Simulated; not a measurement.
# PaTe (rocksalt): response to moved atoms and strain

Aim: move atoms of PaTe (rocksalt) or strain its cell, and read the forces, the stress and the rise in energy. The cell was built by placing the elements on the sites of a structure type; the runs don't test whether it is the stable form.

Method: DFT PBEsol, scalar-relativistic, plane waves, PAW.

2 further runs of the same task are left out: 1 for a known fault of the program, 1 set aside as unsound or not needed.

## 1. The structure to begin with

The structure is cubic, space group Fm-3m (No. 225). Conventional cell: a = 6.046 Å, b = 6.046 Å, c = 6.046 Å, α = 90.00°, β = 90.00°, γ = 90.00°. Around Pa (site symmetry m-3m) lie 6 Te at 3.02 Å. Around Te (site symmetry m-3m) lie 6 Pa at 3.02 Å.

Structure file:

```xyz
2
Lattice="0.0000 3.0230 3.0230 3.0230 0.0000 3.0230 3.0230 3.0230 0.0000" Properties=species:S:1:pos:R:3 pbc="T T T"
Pa    3.0230    3.0230    3.0230
Te    0.0000    0.0000    0.0000
```

This cell comes from an earlier session at PBEsol: 27.626 Å³/atom at 0.00 GPa, on a 10×10×10 mesh.

The changes: atom 1 (Pa) moved 0.08 Å along y; strain e2 = +0.03, atoms carried along.

## 2. Atom 1 (Pa) moved 0.08 Å along y

File input.yaml:

```yaml
crystal:
  lattice:
    - [0.0, 3.0230216267, 3.0230216267]
    - [3.0230216267, 0.0, 3.0230216267]
    - [3.0230216267, 3.0230216267, 0.0]
  atoms:
    - { symbol: Pa, position: [0.5132317942, 0.4867682058, 0.5132317942], spin: 0.05 }
    - { symbol: Te, position: [0.0, 0.0, 0.0] }
basis:
  ecutwfc: 420
  ecutrho_ratio: 4
kpoints:
  mp_grid: { grid: [10, 10, 10] }
hamiltonian:
  xc: pbesol
scf:
  occupations: { method: gaussian, width: 0.05 }
  lower_state_search: "off"
output:
  forces: true
  stress: true
  eigenvalues: true
  populations: true
  write_density: true
  write_potential: true
  elf: true
  volumetric_format: npy
magnetization:
  spin_polarized: true
checkpoint:
  read: start.run
  write: ck
  compress: false
  write_wavefunctions: false
  write_every: 100000
```

start.run holds the converged state of the cell before the atoms were moved.

Command:

```sh
dft run input.yaml --threads 4 --pin off --max-ram 4096MiB --backend cpu --events-out ev --progress --plain --runs-dir out
```

What it wrote:

```text
Warning: checkpoint.read: the run can stay near the saved state's solution: 1 site(s) moved relative to the saved geometry (max |Δs| = 1.323e-2 fractional); the SCF starts from the saved state under `checkpoint.density_extrapolation: transplant`, in force with no word given. A run without `checkpoint.read` takes nothing of the state. A lower free energy from it at the same positions (and U, V and field ramp, if any) shows a solution that this start missed, and an equal or higher one rules none out (checkpoint.read, Limitations, in the input reference)
Warning: RAYON_NUM_THREADS=4 ignored (pool sized by the plan → 4); use --threads N
Pa: projections on atomic orbitals take those of the free atom [Xe 4f14 5d10] 5f2 6s2 6p6 6d1 7s2, of charge +0.00 (hamiltonian.pseudopotentials.projection_atoms); the dataset's partial waves leave at most 6.5e-5 of an orbital's norm unspanned inside its sphere
band count auto-derived: 24 (N_el = 29.0; filled up to band 15; 19 by the electrons, moments and atoms)
Engine: dft, aarch64-unknown-linux-gnu
Pseudopotentials: kind: paw
Pseudopotential: Pa, paw, valence charge 13, recommended cutoff 420 eV (normal), Pa.paw
Pseudopotential: Te, paw, valence charge 16, recommended cutoff 420 eV (normal), Te.paw
Functional definition: PBEsol
  exchange = pbesol_x
  correlation = pbesol_c
Crystal: 2 atoms, lattice volume = 55.253 Å³
Basis set: ecut = 420 eV, 1067 PW (Γ), exchange–correlation on 60×60×60 points (8 copies of the dense FFT grid, shifted against one another)
Bands: 24, of which v1, the nominal top of the filled ones, is band 15 counted from 1 (14 counted from 0)
Symmetry: 8 space group operations
Space group: I4mm (ITA 107), of the structure as read, at distance tolerance 3.8e-5 Å
Magnetic group: BNS 107.227 (UNI 887), of the structure as read, at distance tolerance 3.8e-5 Å
k-points: 102 of 1000 (time reversal used)
Non-local potential: Pa, projectors of the file, l = 0: 3, l = 1: 2, l = 2: 2, l = 3: 3
Non-local potential: Te, projectors of the file, l = 0: 2, l = 1: 2, l = 2: 2, l = 3: 2
PAW form: soft (Blöchl's): semilocal exchange-correlation on the pseudo side does not see the compensation charge
PAW frozen core: Pa, regenerated for the run's functional, and the local potential with it (the file was generated under x = pbe(κ = 0.804, μ = 0.2195149727645171), c = pbe(β = 0.06672455060314922))
PAW frozen core: Te, regenerated for the run's functional, and the local potential with it (the file was generated under x = pbe(κ = 0.804, μ = 0.2195149727645171), c = pbe(β = 0.06672455060314922))
PAW one-centre angular grid: Pa, 590 points (default); XC on 64 Gauss nodes
PAW one-centre angular grid: Te, 590 points (default); XC on 64 Gauss nodes
Initial density: read from a saved state, or passed on in memory by an earlier SCF of this step, an earlier step, the calling program or the single point that the run made first, carried with its atoms to this geometry
Starting moments: Σ|m| = 0.05 μB on 1 of 2 sites; this step starts from the density that it was given
Initial wavefunctions: pseudopotential atomic-orbital guess
Functional: x = pbesol(κ = 0.804, μ = 0.12345679012345678), c = pbesol(β = 0.046)
iter 1 solved again at ethr=3.68e-5 eV; its pass at ethr=3.10e-3 eV (dr2=1.07e-2 eV) is discarded
SCF iter   1: F=—  HF=-20369.517397 eV  |F-HF|=—  |Δ(HF+E_count)|=         —  Δρ=1.84e-3 (↑1.78e-3 ↓1.84e-3)  dr2=1.10e-2  dr2_m=2.13e-6  M=0.000 μB ∫|m|=0.001 μB  β_m=0.30  ethr=3.68e-5  ⟨swp⟩=2.0  Hψ=30870  notcnv=0
preconditioner: auto → none  [insulator: Δε(μ)=0.062 eV  Ē_g=11.227 eV  σ=0.050 eV  W_gap=0.61  n_scr=14 (ndim 8)  ℏωp=20.6 eV  f_vac=0.000  D(μ)=3.45/eV (n_scr^D=26)  ε∞_Penn≈4.4]
SCF iter   2: F=—  HF=-20369.514475 eV  |F-HF|=—  |Δ(HF+E_count)|=   2.92e-3  Δρ=8.84e-4 (↑8.74e-4 ↓8.84e-4)  dr2=1.23e-3  dr2_m=1.25e-6  M=0.000 μB ∫|m|=0.001 μB  β_m=0.36  ethr=3.68e-5  ⟨swp⟩=2.6  Hψ=8344  notcnv=0
SCF iter   3: F=—  HF=-20369.514252 eV  |F-HF|=—  |Δ(HF+E_count)|=   2.24e-4  Δρ=4.34e-4 (↑4.34e-4 ↓4.32e-4)  dr2=2.19e-4  dr2_m=5.11e-7  M=0.000 μB ∫|m|=0.001 μB  β_m=0.52  ethr=4.24e-6  ⟨swp⟩=2.8  Hψ=7462  notcnv=0
SCF iter   4: F=—  HF=-20369.514297 eV  |F-HF|=—  |Δ(HF+E_count)|=   4.56e-5  Δρ=2.97e-4 (↑2.95e-4 ↓2.97e-4)  dr2=3.08e-4  dr2_m=7.43e-8  M=0.000 μB ∫|m|=0.000 μB  β_m=0.38  ethr=7.55e-7  ⟨swp⟩=2.0  Hψ=7854  notcnv=0
SCF iter   5: F=—  HF=-20369.514248 eV  |F-HF|=—  |Δ(HF+E_count)|=   4.94e-5  Δρ=4.84e-5 (↑4.47e-5 ↓4.84e-5)  dr2=3.11e-6  dr2_m=4.15e-8  M=0.000 μB ∫|m|=0.000 μB  β_m=0.49  ethr=7.55e-7  ⟨swp⟩=2.1  Hψ=5796  notcnv=0
SCF iter   6: F=—  HF=-20369.514248 eV  |F-HF|=—  |Δ(HF+E_count)|=   4.28e-7  Δρ=1.41e-5 (↑1.25e-5 ↓1.41e-5)  dr2=2.30e-7  dr2_m=8.98e-9  M=0.000 μB ∫|m|=0.000 μB  β_m=0.57  ethr=1.07e-8  ⟨swp⟩=2.1  Hψ=5751  notcnv=0
iter 7 did not close the SCF: its close was put off for a magnetic moment that had not settled (scf_convergence_deferred on its scf_iter line)
SCF iter   7: F=-20369.514248 eV  HF=-20369.514248 eV  |F-HF|=1.49e-10  |Δ(HF+E_count)|=   3.58e-8  Δρ=1.95e-6 (↑1.70e-6 ↓1.95e-6)  dr2=2.36e-9  dr2_m=1.15e-9  M=0.000 μB ∫|m|=0.000 μB  β_m=0.60  ethr=3.45e-10  ⟨swp⟩=9.7  Hψ=30571  notcnv=0
iter 8 did not close the SCF: its close was put off for a magnetic moment that had not settled (scf_convergence_deferred on its scf_iter line)
SCF iter   8: F=-20369.514248 eV  HF=-20369.514248 eV  |F-HF|=5.09e-10  |Δ(HF+E_count)|=   1.24e-9  Δρ=9.53e-7 (↑9.53e-7 ↓8.84e-7)  dr2=1.34e-10  dr2_m=3.73e-10  M=0.000 μB ∫|m|=0.000 μB  β_m=0.69  ethr=8.15e-12  ⟨swp⟩=5.5  Hψ=23301  notcnv=0
iter 9 did not close the SCF: its close was put off for a magnetic moment that had not settled (scf_convergence_deferred on its scf_iter line)
SCF iter   9: F=-20369.514248 eV  HF=-20369.514248 eV  |F-HF|=3.64e-11  |Δ(HF+E_count)|=  7.71e-10  Δρ=2.99e-7 (↑2.85e-7 ↓2.99e-7)  dr2=2.50e-11  dr2_m=3.81e-11  M=0.000 μB ∫|m|=0.000 μB  β_m=0.79  ethr=1.00e-12  ⟨swp⟩=5.0  Hψ=22497  notcnv=0
SCF iter  10: F=-20369.514248 eV  HF=-20369.514248 eV  |F-HF|=2.91e-11  |Δ(HF+E_count)|=  8.73e-11  Δρ=1.39e-7 (↑1.39e-7 ↓1.14e-7)  dr2=2.44e-11  dr2_m=2.90e-12  M=0.000 μB ∫|m|=0.000 μB  ethr=1.00e-12  ⟨swp⟩=4.9  Hψ=21414  notcnv=0
WARN: the starting moments were not kept: the SCF closed with an absolute magnetisation of 5.8e-6 μB, where they sum to 0.05 μB in size (1 site). That is at most 0.1 of that sum. Measured as dr2_m measures the in/out step, that magnetisation stands 8.8e-12 eV from none, at or under the dr2_threshold of 1.0e-7 eV: it is no larger than a step whose dr2_m would equal this threshold. The system may hold no moment; this SCF shows only that its start led to no more than that. This SCF took its magnetisation from a saved state (the deck's checkpoint.read, a session's seed or a resume), or from the single point or search that the run made first, and not from the starting moments. Where the run's atoms have moved since that state, how it is taken is a key of its own (checkpoint.density_extrapolation: follow_atoms, where typed, takes the whole of its magnetisation to them with its atoms, but for some exceptions; the density_extrapolation keyword of a session's seed is the same key). To be rid of a resumed run's state, run its deck in a fresh run directory. To be rid of the state of a single point that the run made first, give starting moments in the input or, where a deck that gives them still makes one, type scf.lower_state_search: off. To try another start, run it without that state.
SCF 1 converged in 10 iterations: F = -20369.514248 eV  dr2 = 2.44e-11
SCF converged after 10 iterations
Magnetization: 0.0000 μB (14.5000 up, 14.5000 down)
Absolute magnetization: 0.0000 μB (∫|ρ↑−ρ↓|, with the PAW one-centre terms)
Spin contamination: 0.0000 ħ² per cell (⟨S²⟩ above its minimum at these occupations)
Per-site moments (μB) at R_I (Å): [(3.885911520392715e-6, 1.213996420991769), (-1.5146409795925837e-7, 1.213996420991769)]
Free energy (F): -20369.514248 eV
Harris-Foulkes:  -20369.514248 eV  (|F-HF|=2.91e-11)
Internal energy: -20369.509967 eV  (E = F + TS)
E sigma→0 (E₀):  -20369.512108 eV
Entropy (-TS):   -0.004281 eV (-2.141 meV/atom)
Fermi energy:    15.501960 eV
--- Per-component energies (eV) ---
  E_band       = -178.165483
  E_kinetic    = 430.859010
  E_local      = -1481.253386  (includes V_loc(G=0)·N_el)
  E_nonlocal   = -110.015059
  E_hartree    = 876.693274
  E_xc         = -356.925104
  E_vxc        = -282.543406  (∫ρ·V_xc dr)
  E_paw        = -16869.875209  (= ΣΔE_a)
  E_vpaw       = -488.599130  (= ΣTr[D̂ρ^β])
  E_aug_tail   = -0.000184  (compensation charges beyond the density's cutoff)
  E_ewald      = -2859.525887
  E_core_change = 0.532578  (= ΣΔE_core)
  E_smearing   = -0.004281  (= −TS)
  E_closure    = 0.000000  (closes the sum)
  Σ components = -20369.514248   (vs F -20369.514248, Δ=0.00e0)
--- Forces (eV/Å), atoms counted from 1 ---
  atom   1  Pa     0.00000000    -0.78676266     0.00000000
  atom   2  Te     0.00000000     0.78676280     0.00000000
  max |Σ_I F_I| component: 1.41e-7 eV/Å
--- Stress (GPa, compression-positive) ---
       -0.030241      -0.000000       0.000000
       -0.000000       0.849740       0.000000
        0.000000       0.000000      -0.030241
  P = ⅓ Tr σ = 0.2631 GPa (2.631 kbar)
--- Band table (eV; the first three rows and the last of 204) ---
  k-point 0 ↑: bands = ["-26.9037", "-22.1459", "-22.1449", "-22.0988", "-22.0988", "-22.0986", "-3.3998", "-3.3900", "-3.3900", "2.2644", "12.6010", "12.6010", "12.6067", "14.9994", "15.0103", "15.0103", "15.4327", "15.9391", "15.9452", "16.3494", "16.3494", "16.3524", "17.4079", "17.7937"]
  k-point 1 ↑: bands = ["-26.9018", "-22.1460", "-22.1451", "-22.0987", "-22.0987", "-22.0985", "-3.4826", "-3.3962", "-3.3911", "2.4429", "12.1150", "12.3556", "12.3809", "14.8110", "15.0877", "15.0931", "15.7188", "15.9726", "15.9761", "16.3520", "16.4432", "16.4458", "17.3538", "18.1855"]
  k-point 2 ↑: bands = ["-26.8968", "-22.1464", "-22.1455", "-22.0985", "-22.0983", "-22.0982", "-3.6951", "-3.3991", "-3.3938", "2.9108", "11.1345", "11.8392", "11.8570", "14.7084", "15.2854", "15.2882", "16.0090", "16.0179", "16.0383", "16.3605", "16.6966", "16.6971", "17.4811", "19.2421"]
  k-point 101 ↓: bands = ["-26.8836", "-22.1437", "-22.1351", "-22.0994", "-22.0961", "-22.0961", "-3.9079", "-3.5937", "-3.5937", "2.8734", "11.8976", "12.5281", "12.5281", "13.0374", "15.7807", "15.7898", "15.9575", "15.9575", "16.2843", "17.1277", "17.1277", "17.3214", "17.9798", "19.3071"]
--- Löwdin populations: 2 sites ---
  site symbol       q [e]    m [muB]
     0     Pa     13.6263     0.0000
     1     Te     15.2877    -0.0000
  spilling = 0.002966 (of n_electrons = 29.000000)
```

Run time: 24 s. Hardware: 4 threads of an Arm CPU, shared host; peak memory 0.64 GiB.

Read off: volume 27.626 Å³/atom, pressure 0.26 GPa, metallic, no moment left.

Forces on the atoms, as numbers:

```csv
atom,x (eV/Å),y (eV/Å),z (eV/Å)
Pa1,0.000,-0.787,0.000
Te2,0.000,0.787,0.000
```

Axes a, b and c in the maps are those of this run's conventional cell (a, b, c = 4.275, 4.275, 6.046 Å).

Density in a lattice plane of the grid's cell (edges 4.28 and 6.05 Å, at 0.000 of the third edge), which holds Pa and Te.

Ten even steps from ' ' (0.07 e/Å³) to '@' (17.58 e/Å³):
```
**++::                      ::++
::..                          ..
                                
                                
                                
                                
                                
....                          ..
......                      ....
......                      ....
......                      ....
                                
                                
                                
                                
                                
                                
::..                          ..
**++::                      ::++
@@##--                      --##
```
Columns run along the first of these edges and rows up along the second, over one cell in 16 and 20 even steps from the bottom left corner. Atoms in the plane (fractional): Pa at (0.00, 0.51), Te at (0.00, 0.00).

ELF in the same plane.

Ten even steps from ' ' (0.01) to '@' (0.75):
```
    --**####++--::--++####**--  
::--++**####++--::--++####**++--
****######**==--::--==**######**
********++==--::::::--==++******
------::::::::::::::::::::::----
**++==::....::::::::::....::==++
@@@@%%**--....::::::....--**%%@@
++##@@@@++::..::::::..::++@@@@##
  ::##@@##--..::::::..--##@@##::
    **@@##--..::::::..--##@@**  
::==%%@@**::..::::::..::**@@%%==
%%@@@@%%==....::::::....==%%@@@@
%%%%**==::....::::::....::==**%%
----::::....::::::::::....::::--
------------::::::::::----------
########**==----::----==**######
****####%%**==--::--==**%%####**
::--++**%%##++--::--++##%%**++--
    --**##%%++--::--++%%##**--  
++  ..++##%%++--::--++%%##++..  
```
Columns run along the first of these edges and rows up along the second, over one cell in 16 and 20 even steps from the bottom left corner. Atoms in the plane (fractional): Pa at (0.00, 0.51), Te at (0.00, 0.00).

Both are smooth fields of the valence electrons: close to the nuclei they are not physical.

Outside the cores ELF peaks at 0.63 beside Te, off the lines to its neighbours, 1.3 Å from Te.

## 3. Strain e2 = +0.03, atoms carried along

File input.yaml:

```yaml
crystal:
  lattice:
    - [0.0, 3.1137122755, 3.0230216267]
    - [3.0230216267, 0.0, 3.0230216267]
    - [3.0230216267, 3.1137122755, 0.0]
  atoms:
    - { symbol: Pa, position: [0.5, 0.5, 0.5], spin: 0.05 }
    - { symbol: Te, position: [0.0, 0.0, 0.0] }
basis:
  ecutwfc: 420
  ecutrho_ratio: 4
kpoints:
  mp_grid: { grid: [10, 10, 10] }
hamiltonian:
  xc: pbesol
scf:
  occupations: { method: gaussian, width: 0.05 }
output:
  forces: true
  stress: true
  eigenvalues: true
  populations: true
magnetization:
  spin_polarized: true
```

Command:

```sh
dft run input.yaml --threads 4 --pin off --max-ram 4096MiB --backend cpu --events-out ev --progress --plain --runs-dir out
```

What it wrote, cut to the lines that bear on the results:

```text
Warning: where an SCF of this run starts from atoms to list the orders of its open shells, Pa (site 0, from 0) starts with 1.24 μB on its 5f shell, in the place of the 0.05 μB that the deck gives it: an open f shell starts with all that it can hold by Hund's first rule. To start from [...]
Warning: RAYON_NUM_THREADS=4 ignored (pool sized by the plan → 4); use --threads N
Pa: projections on atomic orbitals take those of the free atom [Xe 4f14 5d10] 5f2 6s2 6p6 6d1 7s2, of charge +0.00 (hamiltonian.pseudopotentials.projection_atoms); the dataset's partial waves leave at most 6.5e-5 of an orbital's norm unspanned inside its sphere
band count auto-derived: 24 (N_el = 29.0; filled up to band 15; 19 by the electrons, moments and atoms)
[...]
[... 4 set-up lines as earlier in the session ...]
[...]
Crystal: 2 atoms, lattice volume = 56.910 Å³
[...]
SCF converged after 20 iterations
Magnetization: 0.6014 μB (14.8007 up, 14.1993 down)
Absolute magnetization: 0.6199 μB (∫|ρ↑−ρ↓|, with the PAW one-centre terms)
Spin contamination: 0.0018 ħ² per cell (⟨S²⟩ above its minimum at these occupations)
Per-site moments (μB) at R_I (Å): [(0.45655889114719933, 1.24699642101375), (-0.004167827275132842, 1.24699642101375)]
Free energy (F): -20369.509070 eV
[...]
E sigma→0 (E₀):  -20369.505031 eV
Entropy (-TS):   -0.008079 eV (-4.040 meV/atom)
Fermi energy:    15.000599 eV
[...]
--- Forces (eV/Å), atoms counted from 1 ---
  atom   1  Pa     0.00000000    -0.00000000    -0.00000000
  atom   2  Te     0.00000000     0.00000000    -0.00000000
[...]
--- Stress (GPa, compression-positive) ---
       -0.084166       0.000000      -0.000000
        0.000000      -6.481148      -0.000000
       -0.000000      -0.000000      -0.084166
  P = ⅓ Tr σ = -2.2165 GPa (-22.165 kbar)
--- Band table (eV; the first three rows and the last of 204) ---
[... band rows left out ...]
[...]
--- Löwdin populations: 2 sites ---
  site symbol       q [e]    m [muB]
     0     Pa     13.5658     0.6192
     1     Te     15.3475    -0.0257
  spilling = 0.002992 (of n_electrons = 29.000000)
```

Wall time 20 s (4 threads of an Arm CPU, shared host); peak memory 0.62 GiB.

This gives: volume 28.455 Å³/atom, pressure -2.22 GPa, a metal on this mesh, moments in the atoms' spheres Pa 0.46 μB.

## 4. Results

| change | change of free energy (meV/atom) | largest force (eV/Å) | largest change of stress (GPa) |
| --- | --- | --- | --- |
| atom 1 (Pa) moved 0.08 Å along y | 15.64 | 0.787 | 0.85 |
| strain e2 = +0.03, atoms carried along | 18.23 | 0.000 | 6.48 |

Moving atom 1 by 0.08 Å meets a restoring force of 0.787 eV/Å along the move, a force constant of about 9.8 eV/Å². The run «strain e2 = +0.03, atoms carried along» ended in another electronic state than the base (smearing entropy or moments differ), so its energy and stress mix the distortion with that change. No change lowers the energy by more than 0.5 meV/atom; other distortions weren't tried. Spin–orbit coupling is left out, though the cell holds Pa; in elements this heavy it can shift levels and gaps by tenths of an eV. A run loses the moments it was seeded with; other starts can end magnetic.
